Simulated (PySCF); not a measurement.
# HgSb (quartet) at other levels of theory

What do other methods print for HgSb (quartet)?

Method: each script names its method and basis; program: PySCF 2.14.0.

5 further runs of the same task are left out: 1 for a known fault of the program, 4 that didn't finish.

### Step 1. Starting geometry

HgSb (quartet): 2 atoms, charge 0, spin multiplicity 4.

Bond lengths: Hg1–Sb2 2.603 Å.

### Step 2. The run that the others are compared with

Input file input.py:

```python
from pyscf import gto, scf, mp

mol = gto.M(
    atom='Hg 0 0 0; Sb 0 0 2.603',
    basis='def2-svpd',
    ecp={'Hg': 'def2-svpd', 'Sb': 'def2-svpd'},
    charge=0,
    spin=3,
    verbose=4,
)
mf = scf.UHF(mol)
mf.kernel()
mp.MP2(mf, frozen=4).kernel()
mf.dip_moment()
print('orbital energies (hartree):', [e[max(0, n-3):n+3].round(4) for e, n in zip(mf.mo_energy, mol.nelec)])
```

On the command line:

```sh
> python input.py
```

What it wrote:

```text
PySCF version 2.14.0

[INPUT] verbose = 4
[INPUT] num. atoms = 2
[INPUT] num. electrons = 43
[INPUT] charge = 0
[INPUT] spin (= nelec alpha-beta = 2S) = 3
[INPUT] symmetry False subgroup None
[INPUT] Mole.unit = angstrom
[INPUT] Symbol           X                Y                Z      unit          X                Y                Z       unit  Magmom
[INPUT]  1 Hg     0.000000000000   0.000000000000   0.000000000000 AA    0.000000000000   0.000000000000   0.000000000000 Bohr   0.0
[INPUT]  2 Sb     0.000000000000   0.000000000000   2.603000000000 AA    0.000000000000   0.000000000000   4.918957102243 Bohr   0.0

nuclear repulsion = 93.5157575963119
number of shells = 25
number of NR pGTOs = 127
number of NR cGTOs = 67
basis = def2-svpd
ecp = {'Hg': 'def2-svpd', 'Sb': 'def2-svpd'}

******** <class 'pyscf.scf.uhf.UHF'> ********
method = UHF
initial guess = minao
damping factor = 0
level_shift factor = 0
DIIS = <class 'pyscf.scf.diis.CDIIS'>
diis_start_cycle = 1
diis_space = 8
diis_damp = 0
SCF conv_tol = 1e-09
SCF conv_tol_grad = None
SCF max_cycles = 50
direct_scf = True
direct_scf_tol = 1e-13
number electrons alpha = 23  beta = 20
Set gradient conv threshold to 3.16228e-05
init E= -353.258943939891
[... the frontier-level lines of each cycle are left out ...]

cycle= 1 E= -390.890581968671  delta_E= -37.6  |g|= 1.46  |ddm|= 13.3
cycle= 2 E= -391.602685560311  delta_E= -0.712  |g|= 0.751  |ddm|=  4.2
cycle= 3 E= -391.779823610446  delta_E= -0.177  |g|= 0.0989  |ddm|= 0.895
cycle= 4 E= -391.784789224054  delta_E= -0.00497  |g|= 0.0289  |ddm|= 0.193
cycle= 5 E= -391.78580848923  delta_E= -0.00102  |g|= 0.0127  |ddm|= 0.0787
cycle= 6 E= -391.786365208537  delta_E= -0.000557  |g|= 0.00599  |ddm|= 0.0876
cycle= 7 E= -391.78650250465  delta_E= -0.000137  |g|= 0.00363  |ddm|= 0.0407
cycle= 8 E= -391.786566127028  delta_E= -6.36e-05  |g|= 0.00146  |ddm|= 0.0343
cycle= 9 E= -391.786579873264  delta_E= -1.37e-05  |g|= 0.000447  |ddm|= 0.017
cycle= 10 E= -391.786580879151  delta_E= -1.01e-06  |g|= 0.000116  |ddm|= 0.00461
cycle= 11 E= -391.786580919946  delta_E= -4.08e-08  |g|= 2.91e-05  |ddm|= 0.000812
cycle= 12 E= -391.786580922223  delta_E= -2.28e-09  |g|= 6.64e-06  |ddm|= 0.000237
cycle= 13 E= -391.786580922318  delta_E= -9.47e-11  |g|= 1.41e-06  |ddm|= 5.2e-05
Extra cycle  E= -391.786580922322  delta_E= -3.75e-12  |g|= 7.13e-07  |ddm|= 4.97e-06
converged SCF energy = -391.786580922322  <S^2> = 3.7846082  2S+1 = 4.0172669

******** <class 'pyscf.mp.ump2.UMP2'> ********
nocc = (np.int64(19), np.int64(16)), nmo = (63, 63)
frozen orbitals 4
E(UMP2) = -392.236054153348  E_corr = -0.449473231026432
E(SCS-UMP2) = -392.187690282993  E_corr = -0.401109360671645
E_corr(same-spin) = -0.159529057569315
E_corr(oppo-spin) = -0.289944173457117
Dipole moment(X, Y, Z, Debye):  0.00000,  0.00000, -0.24647
orbital energies (hartree): [array([-0.3309, -0.3309, -0.2564,  0.0704,  0.0704,  0.0898]), array([-0.637 , -0.5413, -0.3354,  0.0161,  0.0161,  0.0266])]
```

It took 2.1 s on 1 thread, shared host.

It gives: E(SCF) = -391.786581 Eh, 13 cycles, E(MP2) − E(SCF) = -0.44947 Eh, ⟨S²⟩ = 3.785, μ = 0.25 D (of the SCF density).

The bond length is a typed value, not an optimised one. The quartet is typed in the script; nothing here shows that it is the ground state.

### Step 3. ROHF

Edit 1 changes SCF type: UHF → ROHF.

Input file input.py:

```python
from pyscf import gto, scf, mp

mol = gto.M(
    atom='Hg 0 0 0; Sb 0 0 2.603',
    basis='def2-svpd',
    ecp={'Hg': 'def2-svpd', 'Sb': 'def2-svpd'},
    charge=0,
    spin=3,
    verbose=4,
)
mf = scf.ROHF(mol)
mf.kernel()
mp.MP2(mf, frozen=4).kernel()
mf.dip_moment()
print('orbital energies (hartree):', mf.mo_energy[..., max(0, mol.nelec[1]-3):mol.nelec[0]+3].round(4))
```

On the command line:

```sh
> python input.py
```

What it wrote:

```text
[... 20 set-up lines left out, the same as in an earlier log ...]
******** <class 'pyscf.scf.rohf.ROHF'> ********
method = ROHF
[... 12 set-up lines left out, the same as in an earlier log ...]
num. doubly occ = 20  num. singly occ = 3
[... 1 set-up line left out, the same as in an earlier log ...]
init E= -353.258943939891
  HOMO = -1.02305522854694  LUMO = -0.671045474953765  gap/eV = 9.57867
cycle= 1 E= -390.890581968671  delta_E= -37.6  |g|= 1.97  |ddm|= 13.3
  HOMO = 0.0500399180289564  LUMO = 0.128241986968088  gap/eV = 2.12799
cycle= 2 E= -391.472725837085  delta_E= -0.582  |g|= 1.16  |ddm|= 4.79
  HOMO = -0.106123085274423  LUMO = 0.0831285153101646  gap/eV = 5.14980
cycle= 3 E= -391.771767217886  delta_E= -0.299  |g|= 0.171  |ddm|= 2.33
  HOMO = -0.113687188035836  LUMO = 0.0824766836021395  gap/eV = 5.33789
cycle= 4 E= -391.777773079584  delta_E= -0.00601  |g|= 0.0544  |ddm|= 0.279
  HOMO = -0.110712615636715  LUMO = 0.0854995572925327  gap/eV = 5.33921
cycle= 5 E= -391.778431228591  delta_E= -0.000658  |g|= 0.0105  |ddm|= 0.08
  HOMO = -0.110647737404141  LUMO = 0.0850500016747696  gap/eV = 5.32521
cycle= 6 E= -391.778513493806  delta_E= -8.23e-05  |g|= 0.0046  |ddm|= 0.0319
  HOMO = -0.110962062272154  LUMO = 0.085215333123429  gap/eV = 5.33826
cycle= 7 E= -391.778547316345  delta_E= -3.38e-05  |g|= 0.00194  |ddm|= 0.02
  HOMO = -0.111205337848251  LUMO = 0.0849546319574483  gap/eV = 5.33778
cycle= 8 E= -391.778561407098  delta_E= -1.41e-05  |g|= 0.00123  |ddm|= 0.0131
  HOMO = -0.111135971227159  LUMO = 0.0850147825156848  gap/eV = 5.33753
cycle= 9 E= -391.778571250033  delta_E= -9.84e-06  |g|= 0.000686  |ddm|= 0.016
  HOMO = -0.111121385028777  LUMO = 0.0849417116808208  gap/eV = 5.33515
cycle= 10 E= -391.77857367068  delta_E= -2.42e-06  |g|= 0.000105  |ddm|= 0.0108
  HOMO = -0.111113927607309  LUMO = 0.0849391377213734  gap/eV = 5.33488
cycle= 11 E= -391.77857371428  delta_E= -4.36e-08  |g|= 1.77e-05  |ddm|= 0.00134
  HOMO = -0.111111734193494  LUMO = 0.0849370794705285  gap/eV = 5.33476
cycle= 12 E= -391.778573715023  delta_E= -7.43e-10  |g|= 6.68e-06  |ddm|= 0.000117
  HOMO = -0.111112225213813  LUMO = 0.08493705971205  gap/eV = 5.33477
Extra cycle  E= -391.778573715066  delta_E= -4.37e-11  |g|= 3.79e-06  |ddm|= 1.48e-05
converged SCF energy = -391.778573715066

WARN: RMP2 method does not support ROHF method. ROHF object is converted to UHF object and UMP2 method is called.

******** <class 'pyscf.mp.ump2.UMP2'> ********
nocc = (np.int64(19), np.int64(16)), nmo = (63, 63)
frozen orbitals 4
E(UMP2) = -392.234121038645  E_corr = -0.455547323578151
E(SCS-UMP2) = -392.185946964255  E_corr = -0.407373249188646
E_corr(same-spin) = -0.160711775890541
E_corr(oppo-spin) = -0.29483554768761
Dipole moment(X, Y, Z, Debye):  0.00000, -0.00000, -0.19767
orbital energies (hartree): [-0.6363 -0.5988 -0.3719 -0.1481 -0.1481 -0.1111  0.0849  0.0849  0.0988]
```

Run time: 2.1 s. Hardware: 1 thread, shared host.

Outcome: E(SCF) = -391.778574 Eh (+0.2179 eV from the base), 12 cycles, E(MP2) − E(SCF) = -0.45555 Eh, μ = 0.20 D (of the SCF density).

On these ROHF orbitals the MP2 class gives a UMP2 expression without the singles term, not ROMP2.

(Continued in part 2 of 4.)
